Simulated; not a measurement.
# Iron, hcp under PBEsol: ground state and equation of state, part 2 of 2

What does PBEsol give for iron in the hcp structure? We relax it, solve it on a dense k-mesh, then scale the cell to 7 volumes from 88 to 112 % of the relaxed one and try a fit of the equation of state. The start is antiferromagnetic (alternate layers). The k-meshes are 14×14×8 for the relaxation; 24×24×14 for the dense run; 17×17×9 for the volumes.

DFT, PBEsol, plane waves (420 eV) with PAW, scalar-relativistic. Earlier steps stand in the parts before.

## Step 5: The cell scaled to 92 % of its volume

This is Fe in the hcp structure; at room conditions it is bcc.

Contents of input.yaml:

```yaml
crystal:
  lattice:
    - [2.3634435969, 0.0, 0.0]
    - [-1.1817217985, 2.0468021953, 0.0]
    - [0.0, 0.0, 3.7336939701]
  atoms:
    - { symbol: Fe, position: [0.3333333333, 0.6666666667, 0.25], spin: 2.5 }
    - { symbol: Fe, position: [0.6666666667, 0.3333333333, 0.75], spin: -2.5 }
hamiltonian:
  xc: pbesol
  pseudopotentials:
    kind: paw
    paw:
      Fe: "pseudopotentials/Fe.paw"
basis:
  ecutwfc: 420
  fft_grid_basis: typed
kpoints:
  mp_grid: { grid: [17, 17, 9], shift: [0, 0, 0] }
magnetization:
  spin_polarized: true
scf:
  occupations: { method: fermi_dirac, width: 0.05 }
  lower_state_search: "off"
output:
  stress: true
  write_density: true
  write_potential: true
  elf: true
  volumetric_format: npy
```

Standard output, cut to the lines that bear on the results:

```text
Warning: <dir> the record states the generating functional pbe (its physics header spells it `PBE`), which answers neither for hamiltonian.xc's functional nor for the pbesol family's — results may be inconsistent (PPs are generated against a specific XC)
Warning: RAYON_NUM_THREADS=2 ignored (pool sized by the plan → 2); use --threads N
[...]
Pseudopotentials: kind: paw
Pseudopotential: Fe, paw, valence charge 16, recommended cutoff 420 eV (normal), <dir>
Functional definition: PBEsol
[...]
Crystal: 2 atoms, lattice volume = 18.062 Å³
Basis set: ecut = 420 eV, 325 PW (Γ)
Bands: 23, of which v1, the nominal top of the filled ones, is band 16 counted from 1 (15 counted from 0)
Symmetry: 12 space group operations
Space group: P-6m2 (ITA 187), of the structure as read, at distance tolerance 2.6e-5 Å
Magnetic group: BNS 194.267 (UNI 1497), of the structure as read, at distance tolerance 2.6e-5 Å
k-points: 165 of 2601 (time reversal used)
[...]
Starting moments: Σ|m| = 5 μB on 2 of 2 sites
Starting magnetic order: antiferromagnet; an inversion exchanges its spin sublattices: spin-degenerate at every k-point
[...]
SCF iter  24: F=-8897.613052 eV  HF=-8897.613053 eV  |F-HF|=1.19e-8  |Δ(HF+E_count)|=  4.40e-10  Δρ=4.10e-6 (↑4.07e-6 ↓4.10e-6)  dr2=1.21e-8  dr2_m=1.85e-11  M=-0.000 μB ∫|m|=0.000 μB  ethr=1.00e-12  ⟨swp⟩=4.5  Hψ=38950  notcnv=0
WARN: the starting moments were not kept: the SCF closed with an absolute magnetisation of 7.1e-6 μB, where they sum to 5 μB in size (2 sites). That is at most 0.1 of that sum. Measured as dr2_m measures the in/out step, that magnetisation stands 4.8e-11 eV from none, at or under the [...]
SCF converged after 24 iterations
Magnetization: -0.0000 μB (16.0000 up, 16.0000 down)
Absolute magnetization: 0.0000 μB (∫|ρ↑−ρ↓|, with the PAW one-centre terms)
Spin contamination: 0.0000 ħ² per cell (⟨S²⟩ above its minimum at these occupations)
Per-site moments (μB) at R_I (Å): [(-2.8306030132342943e-6, 0.9538542180584152), (-3.818756061555099e-6, 0.9538542180584152)]
Free energy (F): -8897.613052 eV
[...]
E sigma→0 (E₀):  -8897.603888 eV
Entropy (-TS):   -0.018330 eV (-9.165 meV/atom)
Fermi energy:    24.160816 eV
[...]
--- Stress (GPa, compression-positive) ---
       32.064245       0.000000       0.000000
        0.000000      32.064245      -0.000000
        0.000000      -0.000000      33.666355
  P = ⅓ Tr σ = 32.5983 GPa (325.983 kbar)
--- Band table (eV; the first three rows and the last of 330) ---
[... band rows left out ...]
[...]
```

Wall time 26 s (2 threads of Arm Neoverse V1, shared host); peak memory 0.4 GiB.

## Step 6: The cell scaled to 96 % of its volume

input.yaml: that of step 5 with these lines changed.

```diff
@@ -2,5 +2,5 @@
   lattice:
-    - [2.3634435969, 0.0, 0.0]
-    - [-1.1817217985, 2.0468021953, 0.0]
-    - [0.0, 0.0, 3.7336939701]
+    - [2.3972116391, 0.0, 0.0]
+    - [-1.1986058196, 2.0760461777, 0.0]
+    - [0.0, 0.0, 3.7870396626]
   atoms:
@@ -26,5 +26 @@
   stress: true
-  write_density: true
-  write_potential: true
-  elf: true
-  volumetric_format: npy
```

Standard output, cut to the lines that bear on the results:

```text
Warning: <dir> the record states the generating functional pbe (its physics header spells it `PBE`), which answers neither for hamiltonian.xc's functional nor for the pbesol family's — results may be inconsistent (PPs are generated against a specific XC)
Warning: RAYON_NUM_THREADS=2 ignored (pool sized by the plan → 2); use --threads N
[...]
Pseudopotentials: kind: paw
Pseudopotential: Fe, paw, valence charge 16, recommended cutoff 420 eV (normal), <dir>
Functional definition: PBEsol
[...]
Crystal: 2 atoms, lattice volume = 18.847 Å³
Basis set: ecut = 420 eV, 379 PW (Γ)
Bands: 23, of which v1, the nominal top of the filled ones, is band 16 counted from 1 (15 counted from 0)
Symmetry: 12 space group operations
Space group: P-6m2 (ITA 187), of the structure as read, at distance tolerance 2.7e-5 Å
Magnetic group: BNS 194.267 (UNI 1497), of the structure as read, at distance tolerance 2.7e-5 Å
k-points: 165 of 2601 (time reversal used)
[...]
Starting moments: Σ|m| = 5 μB on 2 of 2 sites
Starting magnetic order: antiferromagnet; an inversion exchanges its spin sublattices: spin-degenerate at every k-point
[...]
SCF iter  25: F=-8897.726730 eV  HF=-8897.726730 eV  |F-HF|=4.73e-11  |Δ(HF+E_count)|=  2.55e-11  Δρ=4.41e-7 (↑4.41e-7 ↓3.69e-7)  dr2=4.73e-11  dr2_m=1.34e-11  M=-0.000 μB ∫|m|=0.000 μB  ethr=1.00e-12  ⟨swp⟩=1.0  Hψ=16348  notcnv=0
WARN: the starting moments were not kept: the SCF closed with an absolute magnetisation of 7.3e-6 μB, where they sum to 5 μB in size (2 sites). That is at most 0.1 of that sum. Measured as dr2_m measures the in/out step, that magnetisation stands 5.3e-11 eV from none, at or under the [...]
SCF converged after 25 iterations
Magnetization: -0.0000 μB (16.0000 up, 16.0000 down)
Absolute magnetization: 0.0000 μB (∫|ρ↑−ρ↓|, with the PAW one-centre terms)
Spin contamination: 0.0000 ħ² per cell (⟨S²⟩ above its minimum at these occupations)
Per-site moments (μB) at R_I (Å): [(-2.3520620141583756e-6, 0.9674825481372478), (-4.492427034132421e-6, 0.9674825481372478)]
Free energy (F): -8897.726730 eV
[...]
E sigma→0 (E₀):  -8897.717023 eV
Entropy (-TS):   -0.019413 eV (-9.707 meV/atom)
Fermi energy:    22.977442 eV
[...]
--- Stress (GPa, compression-positive) ---
       14.168444       0.000000       0.000000
        0.000000      14.168444       0.000000
        0.000000       0.000000      15.066333
  P = ⅓ Tr σ = 14.4677 GPa (144.677 kbar)
```

Wall time 22 s (2 threads of Arm Neoverse V1, shared host); peak memory 0.4 GiB.

## Step 7: The cell scaled to 100 % of its volume

input.yaml: that of step 6 with these lines changed.

```diff
@@ -2,5 +2,5 @@
   lattice:
-    - [2.3972116391, 0.0, 0.0]
-    - [-1.1986058196, 2.0760461777, 0.0]
-    - [0.0, 0.0, 3.7870396626]
+    - [2.4300542358, 0.0, 0.0]
+    - [-1.2150271179, 2.1044887008, 0.0]
+    - [0.0, 0.0, 3.8389233656]
   atoms:
@@ -26 +26,5 @@
   stress: true
+  write_density: true
+  write_potential: true
+  elf: true
+  volumetric_format: npy
```

Standard output, cut to the lines that bear on the results:

```text
Warning: <dir> the record states the generating functional pbe (its physics header spells it `PBE`), which answers neither for hamiltonian.xc's functional nor for the pbesol family's — results may be inconsistent (PPs are generated against a specific XC)
Warning: RAYON_NUM_THREADS=2 ignored (pool sized by the plan → 2); use --threads N
[...]
Pseudopotentials: kind: paw
Pseudopotential: Fe, paw, valence charge 16, recommended cutoff 420 eV (normal), <dir>
Functional definition: PBEsol
[...]
Crystal: 2 atoms, lattice volume = 19.632 Å³
Basis set: ecut = 420 eV, 391 PW (Γ)
Bands: 23, of which v1, the nominal top of the filled ones, is band 16 counted from 1 (15 counted from 0)
Symmetry: 12 space group operations
Space group: P-6m2 (ITA 187), of the structure as read, at distance tolerance 2.7e-5 Å
Magnetic group: BNS 194.267 (UNI 1497), of the structure as read, at distance tolerance 2.7e-5 Å
k-points: 165 of 2601 (time reversal used)
[...]
Starting moments: Σ|m| = 5 μB on 2 of 2 sites
Starting magnetic order: antiferromagnet; an inversion exchanges its spin sublattices: spin-degenerate at every k-point
[...]
SCF iter  27: F=-8897.760747 eV  HF=-8897.760747 eV  |F-HF|=6.43e-9  |Δ(HF+E_count)|=  6.20e-10  Δρ=2.78e-6 (↑2.77e-6 ↓2.78e-6)  dr2=6.54e-9  dr2_m=9.76e-12  M=-0.000 μB ∫|m|=0.000 μB  ethr=3.53e-12  ⟨swp⟩=4.9  Hψ=37540  notcnv=0
WARN: the starting moments were not kept: the SCF closed with an absolute magnetisation of 4.7e-6 μB, where they sum to 5 μB in size (2 sites). That is at most 0.1 of that sum. Measured as dr2_m measures the in/out step, that magnetisation stands 2.2e-11 eV from none, at or under the [...]
SCF converged after 27 iterations
Magnetization: -0.0000 μB (16.0000 up, 16.0000 down)
Absolute magnetization: 0.0000 μB (∫|ρ↑−ρ↓|, with the PAW one-centre terms)
Spin contamination: 0.0000 ħ² per cell (⟨S²⟩ above its minimum at these occupations)
Per-site moments (μB) at R_I (Å): [(-1.3033040934602152e-6, 0.9807373808332228), (-2.8849821108718417e-6, 0.9807373808332228)]
Free energy (F): -8897.760747 eV
[...]
E sigma→0 (E₀):  -8897.750484 eV
Entropy (-TS):   -0.020525 eV (-10.262 meV/atom)
Fermi energy:    21.887039 eV
[...]
--- Stress (GPa, compression-positive) ---
       -0.147880       0.000000       0.000000
        0.000000      -0.147880       0.000000
        0.000000       0.000000       0.163733
  P = ⅓ Tr σ = -0.0440 GPa (-0.440 kbar)
--- Band table (eV; the first three rows and the last of 330) ---
[... band rows left out ...]
[...]
```

Run time: 30 s. Hardware: 2 threads of Arm Neoverse V1, shared host; peak memory 0.42 GiB.

## Step 8: The cell scaled to 104 % of its volume

input.yaml: that of step 7 with these lines changed.

```diff
@@ -2,5 +2,5 @@
   lattice:
-    - [2.4300542358, 0.0, 0.0]
-    - [-1.2150271179, 2.1044887008, 0.0]
-    - [0.0, 0.0, 3.8389233656]
+    - [2.4620323008, 0.0, 0.0]
+    - [-1.2310161504, 2.1321825174, 0.0]
+    - [0.0, 0.0, 3.8894413084]
   atoms:
```

Standard output, cut to the lines that bear on the results:

```text
Warning: <dir> the record states the generating functional pbe (its physics header spells it `PBE`), which answers neither for hamiltonian.xc's functional nor for the pbesol family's — results may be inconsistent (PPs are generated against a specific XC)
Warning: RAYON_NUM_THREADS=2 ignored (pool sized by the plan → 2); use --threads N
[...]
Pseudopotentials: kind: paw
Pseudopotential: Fe, paw, valence charge 16, recommended cutoff 420 eV (normal), <dir>
Functional definition: PBEsol
[...]
Crystal: 2 atoms, lattice volume = 20.418 Å³
Basis set: ecut = 420 eV, 391 PW (Γ)
Bands: 23, of which v1, the nominal top of the filled ones, is band 16 counted from 1 (15 counted from 0)
Symmetry: 12 space group operations
Space group: P-6m2 (ITA 187), of the structure as read, at distance tolerance 2.7e-5 Å
Magnetic group: BNS 194.267 (UNI 1497), of the structure as read, at distance tolerance 2.7e-5 Å
k-points: 165 of 2601 (time reversal used)
[...]
Starting moments: Σ|m| = 5 μB on 2 of 2 sites
Starting magnetic order: antiferromagnet; an inversion exchanges its spin sublattices: spin-degenerate at every k-point
[...]
SCF iter  31: F=-8897.731006 eV  HF=-8897.731006 eV  |F-HF|=2.36e-11  |Δ(HF+E_count)|=  1.82e-12  Δρ=2.83e-7 (↑2.83e-7 ↓2.64e-7)  dr2=2.51e-11  dr2_m=6.91e-12  M=0.000 μB ∫|m|=0.000 μB  ethr=1.00e-12  ⟨swp⟩=4.1  Hψ=32468  notcnv=0
WARN: the starting moments were not kept: the SCF closed with an absolute magnetisation of 1.9e-5 μB, where they sum to 5 μB in size (2 sites). That is at most 0.1 of that sum. Measured as dr2_m measures the in/out step, that magnetisation stands 3.1e-10 eV from none, at or under the [...]
SCF converged after 31 iterations
Magnetization: 0.0000 μB (16.0000 up, 16.0000 down)
Absolute magnetization: 0.0000 μB (∫|ρ↑−ρ↓|, with the PAW one-centre terms)
Spin contamination: 0.0000 ħ² per cell (⟨S²⟩ above its minimum at these occupations)
Per-site moments (μB) at R_I (Å): [(-9.083087189505806e-6, 0.9936433000651818), (9.898747718448115e-6, 0.9936433000651818)]
Free energy (F): -8897.731006 eV
[...]
E sigma→0 (E₀):  -8897.720170 eV
Entropy (-TS):   -0.021673 eV (-10.836 meV/atom)
Fermi energy:    20.879252 eV
[...]
--- Stress (GPa, compression-positive) ---
      -11.596338       0.000000       0.000000
       -0.000000     -11.596338       0.000000
        0.000000       0.000000     -11.774966
  P = ⅓ Tr σ = -11.6559 GPa (-116.559 kbar)
--- Band table (eV; the first three rows and the last of 330) ---
[... band rows left out ...]
[...]
```

Run time: 29 s. Hardware: 2 threads of Arm Neoverse V1, shared host; peak memory 0.42 GiB.

## Step 9: The cell scaled to 108 % of its volume

input.yaml: that of step 8 with these lines changed.

```diff
@@ -2,5 +2,5 @@
   lattice:
-    - [2.4620323008, 0.0, 0.0]
-    - [-1.2310161504, 2.1321825174, 0.0]
-    - [0.0, 0.0, 3.8894413084]
+    - [2.4932005754, 0.0, 0.0]
+    - [-1.2466002877, 2.159175035, 0.0]
+    - [0.0, 0.0, 3.9386799698]
   atoms:
@@ -26,5 +26 @@
   stress: true
-  write_density: true
-  write_potential: true
-  elf: true
-  volumetric_format: npy
```

Standard output, cut to the lines that bear on the results:

```text
Warning: <dir> the record states the generating functional pbe (its physics header spells it `PBE`), which answers neither for hamiltonian.xc's functional nor for the pbesol family's — results may be inconsistent (PPs are generated against a specific XC)
Warning: RAYON_NUM_THREADS=2 ignored (pool sized by the plan → 2); use --threads N
[...]
Pseudopotentials: kind: paw
Pseudopotential: Fe, paw, valence charge 16, recommended cutoff 420 eV (normal), <dir>
Functional definition: PBEsol
[...]
Crystal: 2 atoms, lattice volume = 21.203 Å³
Basis set: ecut = 420 eV, 403 PW (Γ)
Bands: 23, of which v1, the nominal top of the filled ones, is band 16 counted from 1 (15 counted from 0)
Symmetry: 12 space group operations
Space group: P-6m2 (ITA 187), of the structure as read, at distance tolerance 2.8e-5 Å
Magnetic group: BNS 194.267 (UNI 1497), of the structure as read, at distance tolerance 2.8e-5 Å
k-points: 165 of 2601 (time reversal used)
[...]
Starting moments: Σ|m| = 5 μB on 2 of 2 sites
Starting magnetic order: antiferromagnet; an inversion exchanges its spin sublattices: spin-degenerate at every k-point
[...]
SCF iter  33: F=-8897.650279 eV  HF=-8897.650279 eV  |F-HF|=2.51e-10  |Δ(HF+E_count)|=  6.00e-11  Δρ=1.06e-6 (↑1.06e-6 ↓7.37e-7)  dr2=2.55e-10  dr2_m=2.32e-11  M=-0.000 μB ∫|m|=0.000 μB  ethr=1.52e-12  ⟨swp⟩=1.0  Hψ=19942  notcnv=0
WARN: the starting moments were not kept: the SCF closed with an absolute magnetisation of 8.9e-5 μB, where they sum to 5 μB in size (2 sites). That is at most 0.1 of that sum. Measured as dr2_m measures the in/out step, that magnetisation stands 6.9e-9 eV from none, at or under the [...]
SCF converged after 33 iterations
Magnetization: -0.0000 μB (16.0000 up, 16.0000 down)
Absolute magnetization: 0.0001 μB (∫|ρ↑−ρ↓|, with the PAW one-centre terms)
Spin contamination: 0.0000 ħ² per cell (⟨S²⟩ above its minimum at these occupations)
Per-site moments (μB) at R_I (Å): [(-5.048923096186131e-5, 1.006222398736673), (3.6889349474921365e-5, 1.006222398736673)]
Free energy (F): -8897.650279 eV
[...]
E sigma→0 (E₀):  -8897.638849 eV
Entropy (-TS):   -0.022859 eV (-11.430 meV/atom)
Fermi energy:    19.945120 eV
[...]
--- Stress (GPa, compression-positive) ---
      -20.736020       0.000000       0.000000
       -0.000000     -20.736020       0.000000
        0.000000       0.000000     -21.322000
  P = ⅓ Tr σ = -20.9313 GPa (-209.313 kbar)
```

Wall time 27 s (2 threads of Arm Neoverse V1, shared host); peak memory 0.41 GiB.

## Step 10: The cell scaled to 112 % of its volume

input.yaml: that of step 9 with these lines changed.

```diff
@@ -2,5 +2,5 @@
   lattice:
-    - [2.4932005754, 0.0, 0.0]
-    - [-1.2466002877, 2.159175035, 0.0]
-    - [0.0, 0.0, 3.9386799698]
+    - [2.5236084574, 0.0, 0.0]
+    - [-1.2618042287, 2.1855090333, 0.0]
+    - [0.0, 0.0, 3.9867173866]
   atoms:
```

Standard output, cut to the lines that bear on the results:

```text
Warning: <dir> the record states the generating functional pbe (its physics header spells it `PBE`), which answers neither for hamiltonian.xc's functional nor for the pbesol family's — results may be inconsistent (PPs are generated against a specific XC)
Warning: RAYON_NUM_THREADS=2 ignored (pool sized by the plan → 2); use --threads N
[...]
Pseudopotentials: kind: paw
Pseudopotential: Fe, paw, valence charge 16, recommended cutoff 420 eV (normal), <dir>
Functional definition: PBEsol
[...]
Crystal: 2 atoms, lattice volume = 21.988 Å³
Basis set: ecut = 420 eV, 439 PW (Γ)
Bands: 23, of which v1, the nominal top of the filled ones, is band 16 counted from 1 (15 counted from 0)
Symmetry: 12 space group operations
Space group: P-6m2 (ITA 187), of the structure as read, at distance tolerance 2.8e-5 Å
Magnetic group: BNS 194.267 (UNI 1497), of the structure as read, at distance tolerance 2.8e-5 Å
k-points: 165 of 2601 (time reversal used)
[...]
Starting moments: Σ|m| = 5 μB on 2 of 2 sites
[...]
spin-set hold released at iteration 13 (site moments contracting): the magnetisation degrees of freedom join the quasi-Newton model from the next iteration; the mixer history was flushed
[...]
SCF iter  28: F=-8897.531448 eV  HF=-8897.531448 eV  |F-HF|=3.84e-10  |Δ(HF+E_count)|=   2.37e-8  Δρ=3.63e-6 (↑2.64e-6 ↓3.63e-6)  dr2=3.66e-10  dr2_m=1.81e-9  M=-0.000 μB ∫|m|=1.178 μB  ethr=1.54e-10  ⟨swp⟩=2.0  Hψ=24327  notcnv=0
[...]
SCF converged after 28 iterations
Magnetization: -0.0001 μB (15.9999 up, 16.0001 down)
Absolute magnetization: 1.1779 μB (∫|ρ↑−ρ↓|, with the PAW one-centre terms)
Spin contamination: 0.2284 ħ² per cell (⟨S²⟩ above its minimum at these occupations)
Per-site moments (μB) at R_I (Å): [(0.574265468522608, 1.0184946130861063), (-0.5743795041802363, 1.0184946130861063)]
Free energy (F): -8897.531448 eV
[...]
E sigma→0 (E₀):  -8897.519830 eV
Entropy (-TS):   -0.023236 eV (-11.618 meV/atom)
Fermi energy:    19.102325 eV
[...]
--- Stress (GPa, compression-positive) ---
      -26.966065      -0.000000       0.000000
       -0.000000     -26.966065       0.000000
        0.000000       0.000000     -25.712841
  P = ⅓ Tr σ = -26.5483 GPa (-265.483 kbar)
```

It took 23 s on 2 threads of Arm Neoverse V1, shared host; peak memory 0.42 GiB.

## Step 11: The equation of state

All volumes keep the relaxed shape and fractional coordinates.

```tsv
V (Å³/atom)	E − lowest (meV/atom)	P from the stress (GPa)	largest moment (μB)
8.638	179.7	55.27	0.00
9.031	73.3	32.60	0.00
9.424	16.7	14.47	0.00
9.816	0.0	-0.04	0.00
10.209	15.2	-11.66	0.00
10.601	55.8	-20.93	0.00
10.994	115.3	-26.55	0.57
```

No single fit is made: the magnetic state changes along the curve.

## Step 12: Outcome

What follows sums up all 2 parts.

| quantity | value |
| --- | --- |
| space group (spins left aside) | P6_3/mmc (No. 194) |
| conventional cell | a = 2.430 Å, c = 3.839 Å (c/a = 1.580) |
| volume | 9.816 Å³/atom |
| shortest distance | 2.378 Å |
| gap on the mesh | none (levels filled in part) |
| magnetic state | non-magnetic |
| relative to bcc, ferromagnetic | -28 meV/atom |

What this shows: The relaxation shrank the cell by 16.6 % in volume. Against the reference form of iron (bcc, ferromagnetic, computed apart with the same settings) it stands 28 meV/atom lower, so this level prefers it, against what is seen in nature. The moments die out: the run ends non-magnetic. Levels at the Fermi energy are filled in part, as in a metal. The symmetry was held, so the structure may be unstable against distortions that break it.
